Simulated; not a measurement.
**LuScN2: how the settings move a single-point run**

Question: which choices in the input matter for LuScN2? The cell is built on a prototype (ordering on rocksalt) and needn't be the phase found in nature.

Method: reference: DFT, r2SCAN, plane waves, PAW.

1 further run of the same task is left out (it didn't finish).

### 1 The structure to begin with

The structure is tetragonal, space group P4/mmm (No. 123). Conventional cell: a = 3.273 Å, b = 3.273 Å, c = 4.619 Å, α = 90.00°, β = 90.00°, γ = 90.00°. Sc (site symmetry 4/mmm) is surrounded by 6 N at 2.31 Å. N (site symmetry 4/mmm) is surrounded by 2 Sc at 2.31 Å and 4 Lu at 2.31 Å. Lu (site symmetry 4/mmm) has 6 N at 2.31 Å as nearest neighbours. Around N (site symmetry 4/mmm) lie 2 Lu at 2.31 Å and 4 Sc at 2.31 Å.

As a file:

```
CELL_PARAMETERS angstrom
3.27260 0.00000 0.00000
0.00000 3.27260 0.00000
0.00000 0.00000 4.61882
ATOMIC_POSITIONS crystal
Sc 0.00000 0.00000 0.00000
N 0.00000 0.00000 0.50000
Lu 0.50000 0.50000 0.50000
N 0.50000 0.50000 0.00000
```

### 2 Baseline

Contents of input.yaml:

```yaml
crystal:
  lattice:
    - [3.2725982813, 0.0, 0.0]
    - [0.0, 3.2725982813, 0.0]
    - [0.0, 0.0, 4.6188239144]
  atoms:
    - { symbol: Sc, position: [0.0, 0.0, 0.0] }
    - { symbol: "N", position: [0.0, 0.0, 0.5] }
    - { symbol: Lu, position: [0.5, 0.5, 0.5] }
    - { symbol: "N", position: [0.5, 0.5, 0.0] }
kpoints:
  mp_grid: { grid: [6, 6, 4] }
hamiltonian:
  xc: r2scan
scf:
  occupations: { method: fermi_dirac, width: 0.02 }
  n_extra_bands: 5
output:
  forces: true
  stress: true
  eigenvalues: true
```

Command:

```console
> dft run input.yaml --threads 4 --pin off --max-ram 3686MiB --backend cpu --events-out ev --progress --plain --runs-dir out
```

The main lines of its log:

```text
[...]
Basis set: ecut = 500 eV, 1245 PW (Γ), exchange–correlation on 96×96×144 points (64 copies of the dense FFT grid, shifted against one another)
[...]
k-points: 30 of 144
[...]
SCF iter   1: F=—  HF=-17662.229894 eV  |F-HF|=—  |Δ(HF+E_count)|=         —  Δρ=1.70e-2  dr2=1.79e-1  dr2_τ=2.36e-1  ethr=1.77e-3  ⟨swp⟩=5.3  Hψ=3380  notcnv=0
preconditioner: auto → none  [insulator: Δε(μ)=0.335 eV  Ē_g=15.422 eV  σ=0.020 eV  W_gap=1.00  n_scr=14 (ndim 8)  ℏωp=34.2 eV  f_vac=0.000  D(μ)=0.00/eV (n_scr^D=0)  ε∞_Penn≈5.9]
SCF iter   2: F=—  HF=-17662.353128 eV  |F-HF|=—  |Δ(HF+E_count)|=   1.23e-1  Δρ=1.69e-2  dr2=1.38e-1  dr2_τ=1.86e-2  ethr=3.90e-4  ⟨swp⟩=3.1  Hψ=2007  notcnv=0  defer=27
[...]
SCF iter   9: F=—  HF=-17662.310179 eV  |F-HF|=—  |Δ(HF+E_count)|=   1.48e-6  Δρ=2.11e-5  dr2=1.83e-7  dr2_τ=1.62e-8  ethr=2.09e-8  ⟨swp⟩=2.0  Hψ=1254  notcnv=0  defer=27
SCF iter  10: F=-17662.310179 eV  HF=-17662.310179 eV  |F-HF|=2.41e-9  |Δ(HF+E_count)|=  6.48e-10  Δρ=2.60e-6  dr2=3.99e-9  dr2_τ=5.69e-10  ethr=2.17e-10  ⟨swp⟩=8.7  Hψ=3626  notcnv=0
[...]
SCF converged after 10 iterations
Free energy (F): -17662.310179 eV
[...]
E sigma→0 (E₀):  -17662.310008 eV
[...]
Fermi energy:    14.964935 eV
[...]
  P = ⅓ Tr σ = 0.0695 GPa (0.695 kbar)
[...]
```

It took 3.9 s on 4 threads of Arm Neoverse N1, shared host; peak memory 0.48 GiB.

### 3 Variant: mixing.beta 0.05

Changes to input.yaml since step 2:

```diff
@@ -17,2 +17,4 @@
   n_extra_bands: 5
+  mixing: { beta: 0.05 }
+  max_iter: 96
 output:
```

Command:

```console
> dft run input.yaml --threads 4 --pin off --max-ram 3686MiB --backend cpu --events-out ev --progress --plain --runs-dir out
```

The program printed (excerpt; [...] marks lines left out):

```text
Warning: RAYON_NUM_THREADS=4 ignored (pool sized by the plan → 4); use --threads N
scf.n_extra_bands = 5 over 23 filled bands (N_el = 46.0): the run solves 28 bands
[...]
Pseudopotentials: kind: paw
Pseudopotential: Sc, paw, valence charge 11, recommended cutoff 500 eV (meta_gga), Sc.paw
Pseudopotential: N, paw, valence charge 5, recommended cutoff 500 eV (meta_gga), N.paw
Pseudopotential: Lu, paw, valence charge 25, recommended cutoff 500 eV (meta_gga), Lu.paw
Functional definition: r2SCAN
[...]
Crystal: 4 atoms, lattice volume = 49.467 Å³
Basis set: ecut = 500 eV, 1245 PW (Γ), exchange–correlation on 96×96×144 points (64 copies of the dense FFT grid, shifted against one another)
Bands: 28, of which v1, the nominal top of the filled ones, is band 23 counted from 1 (22 counted from 0)
Symmetry: 16 space group operations
Space group: P4/mmm (ITA 123), of the structure as read, at distance tolerance 3.7e-5 Å
k-points: 30 of 144
[...]
SCF iter   1: F=—  HF=-17662.229894 eV  |F-HF|=—  |Δ(HF+E_count)|=         —  Δρ=1.70e-2  dr2=1.79e-1  dr2_τ=2.36e-1  ethr=1.77e-3  ⟨swp⟩=5.3  Hψ=3380  notcnv=0
[...]
SCF iter  10: F=-17662.310179 eV  HF=-17662.310179 eV  |F-HF|=4.75e-8  |Δ(HF+E_count)|=   4.88e-7  Δρ=1.16e-5  dr2=7.32e-8  dr2_τ=1.79e-9  ethr=2.17e-10  ⟨swp⟩=8.6  Hψ=4397  notcnv=0
[...]
SCF converged after 10 iterations
Free energy (F): -17662.310179 eV
[...]
E sigma→0 (E₀):  -17662.310007 eV
Entropy (-TS):   -0.000343 eV (-0.086 meV/atom)
Fermi energy:    14.964985 eV
[...]
--- Forces (eV/Å), atoms counted from 1 ---
  atom   1  Sc     0.00000000    -0.00000000     0.00000000
  atom   2  N     -0.00000000    -0.00000000     0.00000000
  atom   3  Lu     0.00000000     0.00000000     0.00000000
  atom   4  N      0.00000000     0.00000000     0.00000000
[...]
--- Stress (GPa, compression-positive) ---
        0.085397       0.000000       0.000000
        0.000000       0.085397       0.000000
        0.000000       0.000000       0.038805
  P = ⅓ Tr σ = 0.0699 GPa (0.699 kbar)
--- Band table (eV; the first three rows and the last of 30) ---
[...]
```

Run time: 3.9 s. Hardware: 4 threads of Arm Neoverse N1, shared host; peak memory 0.49 GiB.

Energy and cycle count are those of the reference, so the change (mixing) left the result and the number of cycles as they were.

### 4 A further run, with the input changed

Changes to input.yaml since step 2:

```diff
@@ -15,3 +15,3 @@
 scf:
-  occupations: { method: fermi_dirac, width: 0.02 }
+  occupations: { method: fixed }
   n_extra_bands: 5
```

Command:

```console
> dft run input.yaml --threads 4 --pin off --max-ram 3686MiB --backend cpu --events-out ev --progress --plain --runs-dir out
```

The program printed (excerpt; [...] marks lines left out):

```text
Warning: RAYON_NUM_THREADS=4 ignored (pool sized by the plan → 4); use --threads N
scf.n_extra_bands = 5 over 23 filled bands (N_el = 46.0): the run solves 28 bands
[...]
[... 5 set-up lines as earlier in the session ...]
[...]
Crystal: 4 atoms, lattice volume = 49.467 Å³
Basis set: ecut = 500 eV, 1245 PW (Γ), exchange–correlation on 96×96×144 points (64 copies of the dense FFT grid, shifted against one another)
Bands: 28, of which v1, the nominal top of the filled ones, is band 23 counted from 1 (22 counted from 0)
[... 2 set-up lines as earlier in the session ...]
k-points: 30 of 144
[...]
SCF iter   1: F=—  HF=-17662.229893 eV  |F-HF|=—  |Δ(HF+E_count)|=         —  Δρ=1.70e-2  dr2=1.79e-1  dr2_τ=2.36e-1  ethr=1.77e-3  ⟨swp⟩=4.3  Hψ=2915  notcnv=0  defer=73
[...]
SCF iter   9: F=-17662.310082 eV  HF=-17662.310082 eV  |F-HF|=4.14e-8  |Δ(HF+E_count)|=   1.00e-6  Δρ=1.50e-5  dr2=8.44e-8  dr2_τ=1.03e-8  ethr=2.17e-10  ⟨swp⟩=8.9  Hψ=4536  notcnv=0
[...]
SCF converged after 9 iterations
Free energy (F): -17662.310082 eV
[...]
E sigma→0 (E₀):  -17662.310082 eV
Fermi energy:    14.917186 eV
[...]
--- Forces (eV/Å), atoms counted from 1 ---
  atom   1  Sc    -0.00000000    -0.00000000     0.00000000
  atom   2  N     -0.00000000     0.00000000     0.00000000
  atom   3  Lu     0.00000000     0.00000000     0.00000000
  atom   4  N      0.00000000     0.00000000     0.00000000
[...]
--- Stress (GPa, compression-positive) ---
        0.116199       0.000000       0.000000
        0.000000       0.116199       0.000000
        0.000000       0.000000       0.049761
  P = ⅓ Tr σ = 0.0941 GPa (0.941 kbar)
--- Band table (eV; the first three rows and the last of 30) ---
[...]
```

It took 3.9 s on 4 threads of Arm Neoverse N1, shared host; peak memory 0.49 GiB.

### 5 Checking the result

The run converged and reported no error, with warnings (metallic iterate). That alone doesn't make the input a sound one.

Fixed occupations are right only where a gap separates filled from empty bands at every k-point. This system has one (0.10 eV on the mesh), so they are sound here.

The occupations need no remedy; a run with other occupations serves as a check.

Changing the smearing hardly moves the energy: 0.0 meV/atom. Cost: 9 SCF cycles against 10.

### 6 Changing settings: mixing.ndim 30

Changes to input.yaml since step 2:

```diff
@@ -17,2 +17,4 @@
   n_extra_bands: 5
+  mixing: { ndim: 30 }
+  max_iter: 70
 output:
```

Command:

```console
> dft run input.yaml --threads 4 --pin off --max-ram 3686MiB --backend cpu --events-out ev --progress --plain --runs-dir out
```

The program printed (excerpt; [...] marks lines left out):

```text
Warning: RAYON_NUM_THREADS=4 ignored (pool sized by the plan → 4); use --threads N
scf.n_extra_bands = 5 over 23 filled bands (N_el = 46.0): the run solves 28 bands
[...]
[... 5 set-up lines as earlier in the session ...]
[...]
Crystal: 4 atoms, lattice volume = 49.467 Å³
Basis set: ecut = 500 eV, 1245 PW (Γ), exchange–correlation on 96×96×144 points (64 copies of the dense FFT grid, shifted against one another)
Bands: 28, of which v1, the nominal top of the filled ones, is band 23 counted from 1 (22 counted from 0)
[... 2 set-up lines as earlier in the session ...]
[...]
SCF iter   1: F=—  HF=-17662.229894 eV  |F-HF|=—  |Δ(HF+E_count)|=         —  Δρ=1.70e-2  dr2=1.79e-1  dr2_τ=2.36e-1  ethr=1.77e-3  ⟨swp⟩=5.3  Hψ=3380  notcnv=0
[...]
SCF iter  10: F=-17662.310179 eV  HF=-17662.310179 eV  |F-HF|=2.51e-8  |Δ(HF+E_count)|=   5.06e-9  Δρ=6.49e-6  dr2=3.20e-8  dr2_τ=2.20e-9  ethr=2.17e-10  ⟨swp⟩=8.7  Hψ=3625  notcnv=0
[...]
SCF converged after 10 iterations
Free energy (F): -17662.310179 eV
[...]
E sigma→0 (E₀):  -17662.310008 eV
Entropy (-TS):   -0.000342 eV (-0.085 meV/atom)
Fermi energy:    14.964907 eV
[...]
--- Forces (eV/Å), atoms counted from 1 ---
  atom   1  Sc    -0.00000000     0.00000000     0.00000000
  atom   2  N     -0.00000000     0.00000000     0.00000000
  atom   3  Lu     0.00000000    -0.00000000     0.00000000
  atom   4  N     -0.00000000    -0.00000000     0.00000000
[...]
--- Stress (GPa, compression-positive) ---
        0.085030       0.000000       0.000000
        0.000000       0.085030       0.000000
        0.000000       0.000000       0.038466
  P = ⅓ Tr σ = 0.0695 GPa (0.695 kbar)
--- Band table (eV; the first three rows and the last of 30) ---
[...]
```

Run time: 3.8 s. Hardware: 4 threads of Arm Neoverse N1, shared host; peak memory 0.49 GiB.

Energy and cycle count are those of the reference, so the change (mixing) left the result and the number of cycles as they were.

### 7 Variant: pseudopotentials.kind nc

Changes to input.yaml since step 2:

```diff
@@ -14,2 +14,3 @@
   xc: r2scan
+  pseudopotentials: { kind: nc }
 scf:
```

Command:

```console
> dft run input.yaml --threads 4 --pin off --max-ram 3686MiB --backend cpu --events-out ev --progress --plain --runs-dir out
```

The program printed (excerpt; [...] marks lines left out):

```text
Warning: RAYON_NUM_THREADS=4 ignored (pool sized by the plan → 4); use --threads N
scf.n_extra_bands = 5 over 23 filled bands (N_el = 46.0): the run solves 28 bands
[...]
Pseudopotentials: kind: nc
Pseudopotential: Sc, nc, valence charge 11, recommended cutoff 1290 eV (normal), Sc.nc.paw
Pseudopotential: N, nc, valence charge 5, recommended cutoff 1252 eV (normal), N.nc.paw
Pseudopotential: Lu, nc, valence charge 25, recommended cutoff 1250 eV (normal), Lu.nc.paw
[... 1 set-up line as earlier in the session ...]
[...]
Crystal: 4 atoms, lattice volume = 49.467 Å³
Basis set: ecut = 1290 eV, 5223 PW (Γ), exchange–correlation on 160×160×240 points (64 copies of the dense FFT grid, shifted against one another)
Bands: 28, of which v1, the nominal top of the filled ones, is band 23 counted from 1 (22 counted from 0)
[... 2 set-up lines as earlier in the session ...]
k-points: 30 of 144
[...]
SCF iter   1: F=—  HF=-8763.892117 eV  |F-HF|=—  |Δ(HF+E_count)|=         —  Δρ=7.30e-2  dr2=3.30e0  dr2_τ=4.59e0  ethr=3.10e-3  ⟨swp⟩=5.5  Hψ=3208  notcnv=0
[...]
SCF iter  10: F=-8763.548741 eV  HF=-8763.548741 eV  |F-HF|=5.80e-9  |Δ(HF+E_count)|=   1.29e-8  Δρ=4.64e-6  dr2=5.72e-9  dr2_τ=1.42e-8  ethr=2.17e-10  ⟨swp⟩=13.2  Hψ=4994  notcnv=0
[...]
SCF converged after 10 iterations
Free energy (F): -8763.548741 eV
[...]
E sigma→0 (E₀):  -8763.548563 eV
Entropy (-TS):   -0.000356 eV (-0.089 meV/atom)
Fermi energy:    15.677680 eV
[...]
--- Forces (eV/Å), atoms counted from 1 ---
  atom   1  Sc     0.00000000    -0.00000000     0.00000000
  atom   2  N     -0.00000000     0.00000000     0.00000000
  atom   3  Lu     0.00000000     0.00000000     0.00000000
  atom   4  N     -0.00000000    -0.00000000     0.00000000
[...]
--- Stress (GPa, compression-positive) ---
        0.045236       0.000000       0.000000
        0.000000       0.045236       0.000000
        0.000000       0.000000       0.005588
  P = ⅓ Tr σ = 0.0320 GPa (0.320 kbar)
--- Band table (eV; the first three rows and the last of 30) ---
[...]
```

Wall time 12 s (4 threads of Arm Neoverse N1, shared host); peak memory 0.86 GiB.

Total energies don't compare across a change of potentials; pressure, gap, moments and forces, where computed, barely move. The two sets of potentials agree on what can be compared. Cost: 12 s against 3.9 s.

### 8 Changed: occupations.method methfessel_paxton, occupations.width 0.05

Changes to input.yaml since step 2:

```diff
@@ -15,3 +15,3 @@
 scf:
-  occupations: { method: fermi_dirac, width: 0.02 }
+  occupations: { method: methfessel_paxton, width: 0.05 }
   n_extra_bands: 5
```

Command:

```console
> dft run input.yaml --threads 4 --pin off --max-ram 3686MiB --backend cpu --events-out ev --progress --plain --runs-dir out
```

The program printed (excerpt; [...] marks lines left out):

```text
Warning: RAYON_NUM_THREADS=4 ignored (pool sized by the plan → 4); use --threads N
scf.n_extra_bands = 5 over 23 filled bands (N_el = 46.0): the run solves 28 bands
[...]
[... 5 set-up lines as earlier in the session ...]
[...]
Crystal: 4 atoms, lattice volume = 49.467 Å³
Basis set: ecut = 500 eV, 1245 PW (Γ), exchange–correlation on 96×96×144 points (64 copies of the dense FFT grid, shifted against one another)
Bands: 28, of which v1, the nominal top of the filled ones, is band 23 counted from 1 (22 counted from 0)
[... 2 set-up lines as earlier in the session ...]
[...]
Free energy (F): -17662.309990 eV
[...]
E sigma→0 (E₀):  -17662.310041 eV
Entropy (-TS):   0.000204 eV (0.051 meV/atom)
Fermi energy:    14.971944 eV
Step filling:    the computed levels leave a gap of 0.1027 eV = 2.1 smearing widths at the electron count; against every level under it full and every level over it empty, smearing changes F+E_penalty+E_count by +0.092 meV and its σ→0 estimate by +0.042 meV
[...]
--- Forces (eV/Å), atoms counted from 1 ---
  atom   1  Sc    -0.00000000    -0.00000000     0.00000000
  atom   2  N     -0.00000000    -0.00000000     0.00000000
  atom   3  Lu     0.00000000     0.00000000     0.00000000
  atom   4  N      0.00000000     0.00000000     0.00000000
[...]
--- Stress (GPa, compression-positive) ---
        0.129641       0.000000       0.000000
        0.000000       0.129641       0.000000
        0.000000       0.000000       0.055985
  P = ⅓ Tr σ = 0.1051 GPa (1.051 kbar)
--- Band table (eV; the first three rows and the last of 30) ---
[...]
```

It took 3.9 s on 4 threads of Arm Neoverse N1, shared host; peak memory 0.48 GiB.

Changing the smearing hardly moves the energy: 0.0 meV/atom.

### 9 Changed: mp_grid.grid [8, 8, 1]

Changes to input.yaml since step 2:

```diff
@@ -11,3 +11,3 @@
 kpoints:
-  mp_grid: { grid: [6, 6, 4] }
+  mp_grid: { grid: [8, 8, 1] }
 hamiltonian:
```

Command:

```console
> dft run input.yaml --threads 4 --pin off --max-ram 3686MiB --backend cpu --events-out ev --progress --plain --runs-dir out
```

The program printed (excerpt; [...] marks lines left out):

```text
Warning: RAYON_NUM_THREADS=4 ignored (pool sized by the plan → 4); use --threads N
scf.n_extra_bands = 5 over 23 filled bands (N_el = 46.0): the run solves 28 bands
[...]
[... 5 set-up lines as earlier in the session ...]
[...]
Crystal: 4 atoms, lattice volume = 49.467 Å³
Basis set: ecut = 500 eV, 1245 PW (Γ), exchange–correlation on 96×96×144 points (64 copies of the dense FFT grid, shifted against one another)
Bands: 28, of which v1, the nominal top of the filled ones, is band 23 counted from 1 (22 counted from 0)
[... 2 set-up lines as earlier in the session ...]
[...]
SCF iter   1: F=—  HF=-17658.322124 eV  |F-HF|=—  |Δ(HF+E_count)|=         —  Δρ=3.66e-2  dr2=7.88e-1  dr2_τ=3.99e-1  ethr=1.77e-3  ⟨swp⟩=5.3  Hψ=1661  notcnv=0
[...]
SCF iter  10: F=-17658.349149 eV  HF=-17658.349149 eV  |F-HF|=3.64e-10  |Δ(HF+E_count)|=   9.15e-9  Δρ=3.99e-6  dr2=3.15e-9  dr2_τ=7.32e-10  ethr=2.17e-10  ⟨swp⟩=8.8  Hψ=1839  notcnv=0
[...]
SCF converged after 10 iterations
Free energy (F): -17658.349149 eV
[...]
E sigma→0 (E₀):  -17658.348795 eV
Entropy (-TS):   -0.000708 eV (-0.177 meV/atom)
Fermi energy:    14.983932 eV
[...]
--- Forces (eV/Å), atoms counted from 1 ---
  atom   1  Sc    -0.00000000     0.00000000     0.00000000
  atom   2  N      0.00000000    -0.00000000     0.00000000
  atom   3  Lu     0.00000000     0.00000000     0.00000000
  atom   4  N      0.00000000     0.00000000     0.00000000
[...]
--- Stress (GPa, compression-positive) ---
       -9.351198       0.000000       0.000000
        0.000000      -9.351198       0.000000
        0.000000       0.000000      63.498925
  P = ⅓ Tr σ = 14.9322 GPa (149.322 kbar)
--- Band table (eV; the first three rows and the last of 15) ---
[...]
```

It took 2.6 s on 4 threads of Arm Neoverse N1, shared host; peak memory 0.45 GiB.

Changing the k-point mesh moves the energy by +990.3 meV/atom, and the pressure goes from 0.1 to 14.9 GPa and the gap on the mesh closes (it was 0.11 eV). The energy is not variational in the mesh, so the sign tells nothing. A gap read on a mesh depends on which points the mesh holds, and a coarse mesh shifts the density too. Cost: 2.6 s against 3.9 s.

### 10 All runs together

```csv
run,ending,energy change,pressure (GPa),gap (eV),force (eV/Å),cycles,time
reference,converged,0,0.1,0.11,0.00,10,3.9 s
1: mixing.beta 0.05,converged,0.0 meV/atom,0.1,0.11,0.00,10,3.9 s
"2: occupations.method fixed, width left out",converged,0.0 meV/atom (σ→0),0.1,0.10,0.00,9,3.9 s
3: mixing.ndim 30,converged,0.0 meV/atom,0.1,0.11,0.00,10,3.8 s
4: pseudopotentials.kind nc,converged,not comparable,0.0,0.10,0.00,10,12 s
"5: occupations.method methfessel_paxton, occupations.width 0.05",converged,0.0 meV/atom (σ→0),0.1,0.10,0.00,10,3.9 s
"6: mp_grid.grid [8, 8, 1]",converged,+990.3 meV/atom,14.9,0.00,0.00,10,2.6 s
```

Residual by cycle in the longest SCF loop of each run; runs are numbered as in the table. The quantity is the density residual dr2, in eV.

```csv
cycle,reference,run 1,run 2,run 3,run 4,run 5,run 6
1,0.179,0.179,0.179,0.179,3.3,0.179,0.788
2,0.138,0.159,0.117,0.138,1.35,0.141,0.816
3,0.00854,0.163,0.006,0.00854,0.211,0.00927,0.0499
4,0.0303,0.0139,0.00917,0.0303,0.0202,0.0334,0.0314
5,0.00399,0.00168,9.1e-4,0.00399,0.00557,0.00416,9.8e-4
6,4.2e-4,0.00162,2.2e-4,4.2e-4,4.0e-4,4.4e-4,2.1e-4
7,1.2e-4,7.1e-4,3.2e-5,1.2e-4,8.7e-5,1.3e-4,6.8e-5
8,9.6e-6,4.0e-5,4.5e-6,9.6e-6,1.4e-5,1.5e-5,6.2e-6
9,1.8e-7,2.6e-6,8.4e-8,1.8e-7,5.8e-7,4.1e-7,2.4e-7
10,4.0e-9,7.3e-8,-,3.2e-8,5.7e-9,1.5e-8,3.2e-9
```

**Reading.** Of the variants the dearest is «pseudopotentials.kind nc» (12 s), the cheapest «mp_grid.grid [8, 8, 1]» (2.6 s), on a shared host. The gap of the reference lacks spin-orbit coupling, though the cell holds Lu.
